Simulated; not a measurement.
# Si on a two-dimensional sheet of AlP of the honeycomb type: a probe moved over the surface at fixed height, part 2 of 2

A grid of calculations on Si on a two-dimensional sheet of AlP of the honeycomb type (2 atoms of substrate and one adsorbate in a 1 × 1 cell), to see where the energy is lowest and how it rises around there.

DFT PBE+D3(BJ), scalar-relativistic, plane waves, PAW.

## 10. Grid point (2/6, 1/6) of the map's two axes

The input, input.yaml:

```yaml
crystal:
  lattice:
    - [3.9263056458, 0.0, 0.0]
    - [-1.9631528229, 3.4002804323, 0.0]
    - [0.0, 0.0, 17.4087508995]
  atoms:
    - { symbol: Al, position: [0.3333333333, 0.6666666667, 0.230272173] }
    - { symbol: P, position: [0.6666666667, 0.3333333333, 0.2297695006] }
    - { symbol: Si, position: [0.6666666667, 0.8333333333, 0.3738781109], spin: 2.0 }
basis:
  ecutwfc: 420
kpoints:
  mp_grid: { grid: [9, 9, 1] }
hamiltonian:
  xc: pbe
  pseudopotentials: { kind: paw, paw: { folder: soft_1 } }
  dispersion: d3bj
scf:
  occupations: { method: gaussian, width: 0.05 }
output:
  forces: true
  eigenvalues: true
  populations: true
magnetization:
  spin_polarized: true
efield:
  axis: 3
  dipole_correction: true
  ramp_width: 0.04
```

On the command line:

```
$ dft run input.yaml --threads 1 --pin off --max-ram 3072MiB --backend cpu --events-out ev --progress --plain --runs-dir out
```

The log of the run, shortened:

```text
Warning: RAYON_NUM_THREADS=1 ignored (pool sized by the plan → 1); use --threads N
[...]
Pseudopotentials: kind: paw
Pseudopotential: Al, paw, valence charge 3, recommended cutoff 420 eV (normal), <dir>
Pseudopotential: P, paw, valence charge 5, recommended cutoff 420 eV (normal), <dir>
Pseudopotential: Si, paw, valence charge 4, recommended cutoff 420 eV (normal), <dir>
Functional definition: PBE
[...]
Crystal: 3 atoms, lattice volume = 232.416 Å³
Basis set: ecut = 420 eV, 4583 PW (Γ), exchange–correlation on 54×54×240 points (8 copies of the dense FFT grid, shifted against one another)
Bands: 11, of which v1, the nominal top of the filled ones, is band 6 counted from 1 (5 counted from 0)
Symmetry: 2 space group operations
k-points: 25 of 81 (time reversal used)
[...]
Starting moments: Σ|m| = 2 μB on 1 of 3 sites
[...]
WARN: the starting moments were not kept: the SCF closed with an absolute magnetisation of 8.8e-5 μB, where they sum to 2 μB in size (1 site). That is at most 0.1 of that sum. Measured as dr2_m measures the in/out step, that magnetisation stands 6.3e-10 eV from none, at or under the [...]
Per-site moments (μB) at R_I (Å): [(2.8046470149539966e-6, 0.9350840862407888), (1.220338489484823e-6, 0.9350840862407888), (2.8533988868100566e-5, 1.132284799709198)]
Free energy (F): -1927.144528 eV
[...]
E sigma→0 (E₀):  -1927.143019 eV
Entropy (-TS):   -0.003017 eV (-1.006 meV/atom)
Fermi energy:    -1.385976 eV
Dipole field:    D = -0.026717 V/Å  (p = -0.034315 e·Å, saw-weighted, corrected)
Work function:   Φ+ = 4.4283 eV   Φ− = 3.9632 eV
Levels:          The Fermi level and band energies are counted from a zero that moves with the ramp; work functions are not
[...]
--- Forces (eV/Å), atoms counted from 1 ---
  atom   1  Al     0.08557016     0.04940396     0.68156377
  atom   2  P      0.05977517     0.03451121    -0.01543715
  atom   3  Si    -0.14534537    -0.08391519    -0.66612485
[...]
--- Band table (eV; the first three rows and the last of 50) ---
  k-point 0 ↑: bands = ["-13.6735", "-8.9469", "-4.6283", "-3.9287", "-3.8068", "-1.5331", "0.4800", "1.0546", "1.1223", "1.5570", "1.7629"]
[...]
--- Löwdin populations: 3 sites ---
  site symbol       q [e]    m [muB]
     0     Al      2.6142     0.0000
     1      P      5.2783     0.0000
     2     Si      3.9720     0.0001
  spilling = 0.011294 (of n_electrons = 12.000000)
```

Wall time 42 s (1 thread of Arm Neoverse V1, shared host); peak memory 0.45 GiB.

This gives work function 4.43 eV (top face), 3.96 eV (bottom face); dipole along +c -0.034 e·Å per cell.

## 11. The map

10 points were computed, 26 more follow by symmetry. Energies in eV, from the lowest computed point:

```
position of Si3 along the second surface vector, from above Al1 ↓, position of Si3 along the first surface vector, from above Al1 →   0/6   1/6   2/6   3/6   4/6   5/6
                                                                                                                                5/6  0.63  0.33  0.13  0.13  0.33  0.63
                                                                                                                                4/6  0.46  0.13  0.00  0.13  0.46  0.70
                                                                                                                                3/6  0.40  0.13  0.13  0.40  0.75  0.75
                                                                                                                                2/6  0.46  0.33  0.46  0.75  0.86  0.75
                                                                                                                                1/6  0.63  0.63  0.70  0.75  0.75  0.70
                                                                                                                                0/6  0.74  0.63  0.46  0.40  0.46  0.63
```

On the same grid, dipole moment (e·Å):

```
position of Si3 along the second surface vector, from above Al1 ↓, position of Si3 along the first surface vector, from above Al1 →     0/6     1/6     2/6     3/6     4/6     5/6
                                                                                                                                5/6  −0.051  −0.055  −0.064  −0.064  −0.055  −0.051
                                                                                                                                4/6  −0.046  −0.064  −0.070  −0.064  −0.046  −0.034
                                                                                                                                3/6  −0.048  −0.064  −0.064  −0.048  −0.032  −0.032
                                                                                                                                2/6  −0.046  −0.055  −0.046  −0.032  −0.029  −0.032
                                                                                                                                1/6  −0.051  −0.051  −0.034  −0.032  −0.032  −0.034
                                                                                                                                0/6  −0.061  −0.051  −0.046  −0.048  −0.046  −0.051
```

The magnetic moment (μB per cell) at each point:

```csv
"position of Si3 along the second surface vector, from above Al1 ↓, position of Si3 along the first surface vector, from above Al1 →",0/6,1/6,2/6,3/6,4/6,5/6
5/6,0.000,0.000,0.000,0.000,0.000,0.000
4/6,0.000,0.000,0.000,0.000,0.000,0.000
3/6,0.065,0.000,0.000,0.065,0.092,0.092
2/6,0.000,0.000,0.000,0.092,0.000,0.092
1/6,0.000,0.000,0.000,0.092,0.092,0.000
0/6,0.000,0.000,0.000,0.065,0.000,0.000
```

Energy (eV) at eleven even steps along the easiest path on the interpolated surface, from (2/6, 4/6) of the map's two axes: 0.00, 0.03, 0.12, 0.27, 0.46, 0.65, 0.63, 0.41, 0.19, 0.06, 0.00.

## 12. Results

This closing draws on all 2 parts.

| quantity | value |
| --- | --- |
| lowest point | the top site over a surface P atom, (2/6, 4/6) of the map's two axes |
| highest computed point | (4/6, 2/6) of the map's two axes, 0.86 eV above the lowest |
| dipole moment (e·Å) | −0.070 at (2/6, 4/6) of the map's two axes to −0.029 at (4/6, 2/6) of the map's two axes; −0.070 at the lowest point |
| magnetic moment (μB per cell) | 0.000 at (0/6, 0/6) of the map's two axes to 0.092 at (3/6, 1/6) of the map's two axes; 0.000 at the lowest point |
| time for all points | 6.9 min on 1 thread, shared host |

In words: The lowest computed point is at the top site over a surface P atom, (2/6, 4/6) of the map's two axes. The grid shows no other well, apart from its symmetry copies. The highest computed point, a sixfold hollow (Al–Al–Al–P–P–P), (4/6, 2/6) of the map's two axes, lies 0.86 eV above the lowest. On the interpolated surface the easiest way out of the lowest well to its copy in the next cell or period passes a barrier of about 0.67 eV. The host is rigid and the atom is kept to this plane, so wells and barriers of the map are not those of diffusion.
